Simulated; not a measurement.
# HfNi2: the cost of one run

Method: DFT PBE, scalar-relativistic, plane waves, PAW.

## (1) The structure to begin with

The structure is cubic, space group Fd-3m (No. 227). Conventional cell: a = 6.906 Å, b = 6.906 Å, c = 6.906 Å, α = 90.00°, β = 90.00°, γ = 90.00°. Hf (site symmetry -43m) has 12 Ni at 2.86 Å and 4 Hf at 2.99 Å as nearest neighbours. Around Ni (site symmetry -3m) lie 6 Ni at 2.44 Å.

As a file:

```
Hf Ni
1.0
     0.00000    3.45300    3.45300
     3.45300    0.00000    3.45300
     3.45300    3.45300    0.00000
Hf Ni
2 4
Direct
  0.00000 0.00000 0.00000
  0.25000 0.25000 0.25000
  0.62500 0.62500 0.62500
  0.12500 0.62500 0.62500
  0.62500 0.62500 0.12500
  0.62500 0.12500 0.62500
```

The structure comes from the Crystallography Open Database.

## (2) The base run

File input.yaml:

```yaml
crystal:
  lattice:
    - [0.0, 3.453, 3.453]
    - [3.453, 0.0, 3.453]
    - [3.453, 3.453, 0.0]
  atoms:
    - { symbol: Hf, position: [0.0, 0.0, 0.0] }
    - { symbol: Hf, position: [0.25, 0.25, 0.25] }
    - { symbol: Ni, position: [0.625, 0.625, 0.625], spin: 2.0 }
    - { symbol: Ni, position: [0.125, 0.625, 0.625], spin: 2.0 }
    - { symbol: Ni, position: [0.625, 0.625, 0.125], spin: 2.0 }
    - { symbol: Ni, position: [0.625, 0.125, 0.625], spin: 2.0 }
magnetization:
  spin_polarized: true
basis:
  ecutwfc: 420
  fft_grid_basis: typed
kpoints:
  mp_grid: { grid: [8, 8, 8] }
hamiltonian:
  xc: pbe
scf:
  occupations: { method: gaussian, width: 0.05 }
output:
  forces: true
  stress: true
  eigenvalues: true
  bader: true
  write_density: true
  volumetric_format: npy
  populations: true
  elf: true
```

Command:

```
$ dft run input.yaml --threads 2 --pin off --max-ram 4096MiB --backend cpu --events-out ev --progress --plain --runs-dir out
```

What time and memory should one allow on 2 threads of Arm Neoverse V2, shared host?

About 38 s, with a peak of 0.6 GiB.
